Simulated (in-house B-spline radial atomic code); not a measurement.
# Am⁹⁺: excited configurations in jj coupling

How much energy does it take to promote electrons of Am⁹⁺ to other shells? Each configuration is solved by itself and compared with the reference.

Method: Dirac-Hartree-Fock, average of configuration, Fermi nucleus, basis-set limit. Code: in-house B-spline radial atomic code version 1.

## 1. The atom as given

- element: americium (Z = 95)
- charge: +9
- electrons: 86
- configuration: 1s2 2s2 2p6 3s2 3p6 3d10 4s2 4p6 4d10 4f14 5s2 5p6 5d10 5f-3 6s2 6p-2 6p+1
- Hamiltonian: Dirac-Coulomb
- nucleus: Fermi, rms radius 5.905 fm

In configurations, a minus sign after the shell means j = l − 1/2 and a plus sign j = l + 1/2; the count of electrons follows.

Settings of the run:

```ini
Z = 95
electrons = 86.0
configuration = 1s2 2s2 2p6 3s2 3p6 3d10 4s2 4p6 4d10 4f14 5s2 5p6 5d10 5f-3 6s2 6p-2 6p+1
hamiltonian = dirac
method = hf
spin_polarised = False
nucleus = fermi
rms_radius = 5.9048
mass_number = 243
atomic_mass = 243.061379889
speed_of_light = 137.035999084
```

This reference run was done before. Its total energy is -30463.179060 hartree, and its levels are (the highest eight at most):

| orbital | occupation | energy (eV) | <r> (bohr) |
| --- | --- | --- | --- |
| 5p1/2 | 2 | -448.19 | 0.6509 |
| 5p3/2 | 4 | -375.97 | 0.7244 |
| 5d3/2 | 4 | -266.80 | 0.7969 |
| 5d5/2 | 6 | -251.41 | 0.8180 |
| 6s1/2 | 2 | -177.57 | 1.284 |
| 6p1/2 | 2 | -153.28 | 1.372 |
| 6p3/2 | 1 | -136.53 | 1.518 |
| 5f5/2 | 3 | -135.91 | 1.041 |

## 2. 1s2 2s2 2p6 3s2 3p6 3d10 4s2 4p6 4d10 4f-5 4f+8 5s2 5p6 5d10 5f-3 6s2 6p-1 6p+2 10f+1

Settings of the run:

```ini
Z = 95
electrons = 86.0
configuration = 1s2 2s2 2p6 3s2 3p6 3d10 4s2 4p6 4d10 4f-5 4f+8 5s2 5p6 5d10 5f-3 6s2 6p-1 6p+2 10f+1
hamiltonian = dirac
method = hf
spin_polarised = False
nucleus = fermi
rms_radius = 5.9048
mass_number = 243
atomic_mass = 243.061379889
speed_of_light = 137.035999084
```

## 3. Run with 1s2 2s2 2p6 3s2 3p6 3d10 4s2 4p6 4d10 4f-6 4f+7 5s2 5p6 5d10 5f-3 6s2 6p+3 6f+1

Settings of the run:

```ini
Z = 95
electrons = 86.0
configuration = 1s2 2s2 2p6 3s2 3p6 3d10 4s2 4p6 4d10 4f-6 4f+7 5s2 5p6 5d10 5f-3 6s2 6p+3 6f+1
hamiltonian = dirac
method = hf
spin_polarised = False
nucleus = fermi
rms_radius = 5.9048
mass_number = 243
atomic_mass = 243.061379889
speed_of_light = 137.035999084
```

## 4. Run with 1s2 2s2 2p6 3s2 3p6 3d10 4s2 4p6 4d10 4f-5 4f+8 5s2 5p6 5d10 5f-2 5f+1 6s2 6p+3 9g-1

Settings of the run:

```ini
Z = 95
electrons = 86.0
configuration = 1s2 2s2 2p6 3s2 3p6 3d10 4s2 4p6 4d10 4f-5 4f+8 5s2 5p6 5d10 5f-2 5f+1 6s2 6p+3 9g-1
hamiltonian = dirac
method = hf
spin_polarised = False
nucleus = fermi
rms_radius = 5.9048
mass_number = 243
atomic_mass = 243.061379889
speed_of_light = 137.035999084
```

## 5. 1s2 2s2 2p6 3s2 3p6 3d10 4s2 4p6 4d10 4f14 5s2 5p6 5d-4 5d+5 5f+3 6s2 6p-2 6p+1 9g-1

Settings of the run:

```ini
Z = 95
electrons = 86.0
configuration = 1s2 2s2 2p6 3s2 3p6 3d10 4s2 4p6 4d10 4f14 5s2 5p6 5d-4 5d+5 5f+3 6s2 6p-2 6p+1 9g-1
hamiltonian = dirac
method = hf
spin_polarised = False
nucleus = fermi
rms_radius = 5.9048
mass_number = 243
atomic_mass = 243.061379889
speed_of_light = 137.035999084
```

## 6. Configuration 1s2 2s2 2p6 3s2 3p6 3d10 4s2 4p6 4d10 4f14 5s2 5p6 5d10 5f-1 5f+1 6s2 6p-2 6p+1 9f-1

Settings of the run:

```ini
Z = 95
electrons = 86.0
configuration = 1s2 2s2 2p6 3s2 3p6 3d10 4s2 4p6 4d10 4f14 5s2 5p6 5d10 5f-1 5f+1 6s2 6p-2 6p+1 9f-1
hamiltonian = dirac
method = hf
spin_polarised = False
nucleus = fermi
rms_radius = 5.9048
mass_number = 243
atomic_mass = 243.061379889
speed_of_light = 137.035999084
```

Q: How far above the reference does each configuration lie (order and size, in eV)?

The runs gave:

| net move | configuration | energy above the reference (eV) | with Breit, QED, recoil (eV) | largest <r> (bohr) |
| --- | --- | --- | --- | --- |
| 2×5f5/2 → 5f7/2, 9f5/2 | 1s2 2s2 2p6 3s2 3p6 3d10 4s2 4p6 4d10 4f14 5s2 5p6 5d10 5f-1 5f+1 6s2 6p-2 6p+1 9f-1 | 112.81 | 112.90 | 7.88 |
| 5d5/2, 3×5f5/2 → 3×5f7/2, 9g7/2 | 1s2 2s2 2p6 3s2 3p6 3d10 4s2 4p6 4d10 4f14 5s2 5p6 5d-4 5d+5 5f+3 6s2 6p-2 6p+1 9g-1 | 240.35 | 240.20 | 10.2 |
| 4f7/2, 2×6p1/2 → 6f7/2, 2×6p3/2 | 1s2 2s2 2p6 3s2 3p6 3d10 4s2 4p6 4d10 4f-6 4f+7 5s2 5p6 5d10 5f-3 6s2 6p+3 6f+1 | 560.84 | 560.93 | 2.40 |
| 4f5/2, 6p1/2 → 10f7/2, 6p3/2 | 1s2 2s2 2p6 3s2 3p6 3d10 4s2 4p6 4d10 4f-5 4f+8 5s2 5p6 5d10 5f-3 6s2 6p-1 6p+2 10f+1 | 607.11 | 607.11 | 10.3 |
| 4f5/2, 5f5/2, 2×6p1/2 → 5f7/2, 2×6p3/2, 9g7/2 | 1s2 2s2 2p6 3s2 3p6 3d10 4s2 4p6 4d10 4f-5 4f+8 5s2 5p6 5d10 5f-2 5f+1 6s2 6p+3 9g-1 | 628.19 | 627.94 | 10.1 |

**Reading.** The energies run from 112.81 eV (2×5f5/2 → 5f7/2, 9f5/2) to 628.19 eV (4f5/2, 5f5/2, 2×6p1/2 → 5f7/2, 2×6p3/2, 9g7/2). 4 of them lie more than 2 % above the ionisation threshold that Koopmans' theorem gives (135.91 eV), where such states can decay by emitting an electron. Two partly filled shells share a symmetry and can mix in the average, which may lower the energy, for: 2×5f5/2 → 5f7/2, 9f5/2; 4f7/2, 2×6p1/2 → 6f7/2, 2×6p3/2; 4f5/2, 6p1/2 → 10f7/2, 6p3/2; 4f5/2, 5f5/2, 2×6p1/2 → 5f7/2, 2×6p3/2, 9g7/2. These are averages over configurations, without correlation, not spectroscopic levels.

Time and hardware: 6 timed runs behind this took 1 to 1.4 s of wall time each (median 1.3 s), on one thread (processor not recorded).
